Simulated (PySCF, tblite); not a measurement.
# C₃H₉BrGeSi: geometry, infrared bands and NMR shifts

Aim: predict the infrared bands and NMR shifts of C₃H₉BrGeSi (`[CH3][Ge@@H]1[CH2]C[Si@@H]1Br`).

Programs: tblite 0.8.0 and PySCF 2.14.0, with density-fitted response routines of our own. Each step states its level of theory. These are calculated values for one molecule in the gas phase, unless marked as measured. Atoms are numbered from 0 throughout.

### Step 1. Starting geometry

15 atoms, charge 0, multiplicity 1; geometry from: force field or distance geometry start.

Bonds of the start (Å): C0–Ge1 1.93, Ge1–C2 1.90, C2–C3 1.53, C3–Si4 1.86, Si4–Br5 2.25, Si4–Ge1 2.28, C0–H6 1.09, C0–H7 1.12, C0–H8 1.11, Ge1–H9 1.55, C2–H10 1.10, C2–H11 1.12, C3–H12 1.14, C3–H13 1.09, Si4–H14 1.45.

### Step 2. Optimising the geometry with GFN2-xTB

Job settings and geometry (Å):

```
{"job": {"kind": "relax", "xc": "GFN2-xTB", "basis": "xTB"}, "charge": 0, "multiplicity": 1}
C      2.318600    -0.357100     0.140800
Ge     0.451400    -0.519400     0.584400
C     -0.801100    -0.724100    -0.828900
C     -1.835800    -0.023100     0.051200
Si    -0.700700     1.428400     0.286000
Br    -0.138900     2.478700    -1.621200
H      2.687100    -1.072300    -0.598600
H      2.911600    -0.504400     1.077200
H      2.535100     0.672100    -0.225000
H      0.092400    -1.351700     1.841700
H     -0.646300    -0.143500    -1.756100
H     -1.123200    -1.778600    -1.038400
H     -2.018400    -0.554900     1.037600
H     -2.794500     0.192000    -0.418600
H     -0.941700     2.265800     1.445900
```

The run is started by

```sh
$ OMP_NUM_THREADS=1 python probes_run.py task.json out
```

One launch serves the whole session: the jobs run in the order shown.

The log of the run:

```text
step      E/eV     max force
  0    -509.12235    2.949
  1    -509.42362    1.050
  2    -509.61291    1.064
  3    -509.78967    1.096
  4    -509.90346    0.972
  5    -509.98518    0.744
  6    -510.05633    0.662
  7    -510.11731    0.605
  8    -510.17139    0.703
  9    -510.21324    0.646
 10    -510.23696    0.392
 11    -510.25936    0.411
 12    -510.28961    0.549
 13    -510.32046    0.585
 14    -510.34626    0.551
 15    -510.36680    0.332
 16    -510.38035    0.252
 17    -510.39072    0.275
 18    -510.40244    0.292
 19    -510.41301    0.287
 20    -510.42185    0.277
 21    -510.42987    0.245
 22    -510.43745    0.205
 23    -510.44329    0.217
 24    -510.44767    0.170
 25    -510.45188    0.182
 26    -510.45612    0.169
 27    -510.45998    0.143
 28    -510.46364    0.147
 29    -510.46791    0.223
 30    -510.47348    0.229
 31    -510.47948    0.175
 32    -510.48467    0.162
 33    -510.48901    0.148
 34    -510.49306    0.188
 35    -510.49783    0.194
 36    -510.50379    0.219
 37    -510.50990    0.184
 38    -510.51519    0.218
 39    -510.52003    0.196
 40    -510.52402    0.243
 41    -510.52715    0.188
 42    -510.52980    0.152
 43    -510.53220    0.110
 44    -510.53323    0.114
 45    -510.53411    0.094
 46    -510.53468    0.057
 47    -510.53519    0.059
 48    -510.53559    0.066
 49    -510.53589    0.057
 50    -510.53616    0.039
 51    -510.53648    0.044
 52    -510.53688    0.048
 53    -510.53730    0.068
 54    -510.53770    0.059
 55    -510.53803    0.056
 56    -510.53831    0.045
 57    -510.53864    0.045
 58    -510.53906    0.058
 59    -510.53958    0.074
 60    -510.54013    0.070
 61    -510.54061    0.044
 62    -510.54092    0.039
 63    -510.54118    0.042
 64    -510.54148    0.044
 65    -510.54194    0.057
 66    -510.54257    0.072
 67    -510.54324    0.064
 68    -510.54378    0.050
 69    -510.54417    0.050
 70    -510.54450    0.058
 71    -510.54492    0.060
 72    -510.54554    0.062
 73    -510.54609    0.070
 74    -510.54676    0.074
 75    -510.54743    0.061
 76    -510.54807    0.050
 77    -510.54859    0.049
 78    -510.54883    0.053
 79    -510.54916    0.058
 80    -510.54936    0.042
 81    -510.54967    0.030
 82    -510.54984    0.041
 83    -510.55018    0.057
 84    -510.55047    0.042
 85    -510.55075    0.034
 86    -510.55098    0.028
 87    -510.55113    0.027
 88    -510.55121    0.023
 89    -510.55125    0.017
 90    -510.55131    0.018
 91    -510.55139    0.022
 92    -510.55149    0.017
 93    -510.55156    0.023
 94    -510.55160    0.016
 95    -510.55161    0.009
```

Relaxation path: (not every step is listed)

| step | energy from step 0 (eV) | largest force (eV/Å) |
| --- | --- | --- |
| 0 | 0.0000 | 2.9492 |
| 1 | -0.3013 | 1.0503 |
| 2 | -0.4906 | 1.0637 |
| 3 | -0.6673 | 1.0962 |
| 4 | -0.7811 | 0.9724 |
| 5 | -0.8628 | 0.7435 |
| 6 | -0.9340 | 0.6621 |
| 7 | -0.9950 | 0.6052 |
| 8 | -1.0490 | 0.7030 |
| 16 | -1.2580 | 0.2520 |
| 24 | -1.3253 | 0.1702 |
| 32 | -1.3623 | 0.1617 |
| 40 | -1.4017 | 0.2432 |
| 48 | -1.4132 | 0.0656 |
| 56 | -1.4160 | 0.0446 |
| 64 | -1.4191 | 0.0438 |
| 72 | -1.4232 | 0.0617 |
| 80 | -1.4270 | 0.0421 |
| 88 | -1.4289 | 0.0234 |
| 90 | -1.4290 | 0.0180 |
| 91 | -1.4290 | 0.0220 |
| 92 | -1.4291 | 0.0169 |
| 93 | -1.4292 | 0.0228 |
| 94 | -1.4293 | 0.0157 |
| 95 | -1.4293 | 0.0087 |

Close pairs (by a distance rule), those that changed most:

```csv
bond,before (Å),after (Å),change (Å)
Ge1–C2,1.899,2.018,+0.119
Ge1–Si4,2.283,2.363,+0.080
C0–Ge1,1.926,1.985,+0.059
C3–Si4,1.858,1.916,+0.059
C3–H12,1.135,1.091,-0.044
C2–H11,1.122,1.089,-0.034
C0–H7,1.118,1.086,-0.032
C0–H8,1.114,1.087,-0.026
```

The end geometry stands in the next job.

### Step 3. Harmonic vibrations with GFN2-xTB

Job settings and geometry (Å):

```
{"job": {"kind": "ir", "xc": "GFN2-xTB", "basis": "xTB"}, "charge": 0, "multiplicity": 1}
C      2.429746    -0.395344    -0.057366
Ge     0.607614    -0.428543     0.728598
C     -0.860002    -0.970486    -0.546728
C     -1.884362     0.161420    -0.301079
Si    -0.837101     1.439807     0.668772
Br    -0.067795     3.028262    -0.705866
H      2.704079    -1.383646    -0.415915
H      3.163683    -0.077963     0.677834
H      2.456848     0.297821    -0.894489
H      0.627016    -1.291499     1.989280
H     -0.492742    -0.928893    -1.574149
H     -1.299091    -1.957993    -0.415787
H     -2.696615    -0.195272     0.334276
H     -2.342138     0.512100    -1.225933
H     -1.513554     2.198217     1.716638
```

The log of the run:

```text
mode    cm-1     km/mol
  1      44.7      3.44
  2      53.6      3.43
  3     116.2      0.72
  4     119.0      9.06
  5     137.3      4.12
  6     151.8      1.49
  7     306.4      7.20
  8     350.3      5.13
  9     422.3      3.72
 10     474.5    260.79
 11     547.7    117.76
 12     557.1     26.40
 13     570.4     43.18
 14     590.3     21.09
 15     616.7    143.81
 16     697.4    299.86
 17     732.1     26.74
 18     755.9     59.72
 19     767.8     49.06
 20     812.7    136.53
 21    1001.9      3.11
 22    1026.3     35.58
 23    1139.0      1.98
 24    1218.9      1.68
 25    1236.9      1.47
 26    1307.6      4.68
 27    1447.1      0.83
 28    1450.5      0.46
 29    1467.1      1.95
 30    1482.9      6.73
 31    1799.0    641.46
 32    2259.4    349.66
 33    2952.3      9.86
 34    2967.6     60.88
 35    2984.4     40.70
 36    2994.3     28.24
 37    3011.9     17.17
 38    3016.0     23.83
 39    3020.8     17.90
```

The strongest bands and the atoms that carry them (share of the mass-weighted mode):

| cm⁻¹ | km/mol | atoms |
| --- | --- | --- |
| 474 | 260.8 | H9 49 %, H14 35 % |
| 548 | 117.8 | H14 32 %, H9 31 % |
| 617 | 143.8 | H14 73 % |
| 697 | 299.9 | H12 14 %, H11 14 %, Si4 13 %, C2 11 % |
| 813 | 136.5 | H8 37 %, H7 17 %, C0 16 %, H9 15 % |
| 1799 | 641.5 | H9 98 % |
| 2259 | 349.7 | H14 97 % |
| 2968 | 60.9 | H12 63 %, H10 21 % |

### Step 4. Shielding tensors: PBE0/pcSseg-1

Settings changed since step 3:

```diff
@@ -1,2 +1,2 @@
-{"job": {"kind": "ir", "xc": "GFN2-xTB", "basis": "xTB"}, "charge": 0, "multiplicity": 1}
+{"job": {"kind": "nmr", "xc": "PBE0", "basis": "pcSseg-1"}, "charge": 0, "multiplicity": 1}
 C      2.429746    -0.395344    -0.057366
```

Method: GIAO PBE0/pcSseg-1 NMR shielding, non-relativistic, gas phase.

The log of the run:

```text
coarse grid: 58952 points
cycle   1  E = -5058.9863547769  dE = -1.469e+00  |g| = 1.148e+00  |ddm| = 3.789e+00
cycle   2  E = -5058.9362103408  dE =  5.014e-02  |g| = 1.048e+00  |ddm| = 1.220e+00
cycle   3  E = -5059.0762000979  dE = -1.400e-01  |g| = 2.025e-01  |ddm| = 8.953e-01
cycle   4  E = -5059.0836973351  dE = -7.497e-03  |g| = 4.311e-02  |ddm| = 2.119e-01
cycle   5  E = -5059.0840246086  dE = -3.273e-04  |g| = 1.354e-02  |ddm| = 5.210e-02
cycle   6  E = -5059.0840694209  dE = -4.481e-05  |g| = 2.137e-03  |ddm| = 1.456e-02
cycle   7  E = -5059.0840701243  dE = -7.033e-07  |g| = 7.008e-04  |ddm| = 3.175e-03
final grid: 120016 points
cycle   8  E = -5059.0840550330  dE = -2.649e-09  |g| = 9.133e-04  |ddm| = 3.115e-03
cycle   9  E = -5059.0840549096  dE =  1.234e-07  |g| = 1.195e-03  |ddm| = 2.568e-03
cycle  10  E = -5059.0840552068  dE = -2.972e-07  |g| = 7.919e-05  |ddm| = 1.404e-03
cycle  11  E = -5059.0840552082  dE = -1.474e-09  |g| = 1.423e-05  |ddm| = 9.184e-05
cycle  12  E = -5059.0840552083  dE = -5.093e-11  |g| = 4.016e-06  |ddm| = 2.417e-05
converged SCF energy = -5059.0840552083

GIAO shielding tensors (ppm)
atom      isotropic    diamagn.    paramagn.     s11        s22        s33       span
  0 C      188.827     251.264     -62.437    177.736    190.798    197.947     20.211
  1 Ge    1391.139    2758.507   -1367.369   1212.354   1430.064   1530.998    318.644
  2 C      169.217     250.924     -81.708    142.964    173.390    191.297     48.333
  3 C      161.332     253.642     -92.310    136.555    172.658    174.784     38.229
  4 Si     312.015     877.089    -565.074    257.810    320.326    357.909    100.099
  5 Br    2723.691    3124.622    -400.931   2502.647   2797.367   2871.060    368.413
  6 H       31.243      29.708       1.534     25.965     27.911     39.851     13.886
  7 H       31.377      28.899       2.478     26.377     27.431     40.324     13.946
  8 H       30.602      31.274      -0.672     24.678     30.332     36.796     12.118
  9 H       26.472      29.992      -3.520     20.413     21.805     37.197     16.783
 10 H       29.722      32.395      -2.673     26.063     28.061     35.043      8.979
 11 H       29.753      31.456      -1.702     24.384     27.458     37.418     13.033
 12 H       29.770      30.272      -0.502     25.143     28.308     35.857     10.714
 13 H       29.844      29.748       0.096     25.256     27.548     36.728     11.473
 14 H       25.381      27.108      -1.727     20.514     24.236     31.392     10.878
```

Run time: 88 s. Hardware: 1 thread of Intel Xeon at 2.50GHz, shared host; peak memory 0.86 GiB.

Shifts follow as δ = σ(reference) − σ, with reference shieldings (ppm) from runs at the same level and on the same kind of geometry: ¹H TMS 31.72, ¹³C TMS 186.9, ²⁹Si TMS 349.2, ⁷³Ge GeMe4 1331, ⁷⁹Br HBr 2622. The references are single molecules in the gas phase. Atoms listed in one row are averaged.

```
     atoms                                                      environment  σ (ppm)  δ (ppm)
        C3                                             sp3 CH2 bonded to Si    161.3     25.6
        C2                                             sp3 CH2 bonded to Ge    169.2     17.7
        C0                                       methyl carbon bonded to Ge    188.8     -1.9
       H14  hydrogen on a silicon bonded to C, Br, Ge, in a 4-membered ring    25.38     6.34
        H9  hydrogen on a germanium bonded to 2 C, Si, in a 4-membered ring    26.47     5.25
       H10                              hydrogen on an sp3 CH2 bonded to Ge    29.72     1.99
       H11                              hydrogen on an sp3 CH2 bonded to Ge    29.75     1.96
       H12                              hydrogen on an sp3 CH2 bonded to Si    29.77     1.95
       H13                              hydrogen on an sp3 CH2 bonded to Si    29.84     1.87
H6, H7, H8                         hydrogen on a methyl carbon bonded to Ge    31.07     0.64
       Ge1             germanium bonded to 2 C, Si, H, in a 4-membered ring     1391      -60
       Si4             silicon bonded to C, Br, Ge, H, in a 4-membered ring    312.0     37.1
       Br5                                             bromine bonded to Si     2724     -102
```

The run also stored atomic charges by several schemes (e):

```
atoms  Mulliken    IAO  Hirshfeld  ESP fit
   C0     -0.54  -0.66      -0.20    -0.71
  Ge1      0.08   0.49       0.28     0.51
   C2     -0.42  -0.49      -0.15    -0.36
   C3     -0.52  -0.53      -0.17     0.00
  Si4      0.81   0.57       0.25    -0.04
  Br5     -0.39  -0.27      -0.13    -0.14
```

Mayer bond orders: C0–Ge1 1.00, Ge1–C2 0.97, C2–C3 0.99, C3–Si4 0.90, Si4–Br5 0.91, Si4–Ge1 0.89.

Ring of atoms Ge1, C2, C3, Si4: NICS(0) 1.1, NICS(1) -0.6, NICS(1)zz 5.8 ppm (means of both faces).

### Step 5. Results

```
                                                              quantity                                         value
                             strongest single infrared mode (GFN2-xTB)                         1799 cm⁻¹, 641 km/mol
                                          zero-point energy (GFN2-xTB)                                 66.6 kcal/mol
                                ¹³C shifts against TMS (PBE0/pcSseg-1)                          25.6, 17.7, -1.9 ppm
¹H shifts against TMS (PBE0/pcSseg-1, means over atoms taken as alike)  6.34, 5.25, 1.99, 1.96, 1.95, 1.87, 0.64 ppm
                             ⁷³Ge shifts against GeMe4 (PBE0/pcSseg-1)                                       -60 ppm
                               ²⁹Si shifts against TMS (PBE0/pcSseg-1)                                      37.1 ppm
                               ⁷⁹Br shifts against HBr (PBE0/pcSseg-1)                                      -102 ppm
```

The optimisation took 95 steps and gained 1.429 eV; among the close pairs (by a distance rule), Ge1–C2 changed most, from 1.899 to 2.018 Å. No mode is imaginary among the 39: a minimum at this level. The strongest single mode, at 1799 cm⁻¹, moves mainly H9. GFN2-xTB is a fitted tight-binding method: band positions and strengths are rough. Its intensities can rank the bands wrongly. At PBE0/pcSseg-1: The widest tensor belongs to Br5: span 368 ppm, with a paramagnetic part of -401 ppm. Spin-orbit coupling is left out, which matters for shieldings and couplings at and beside the heavy atoms.
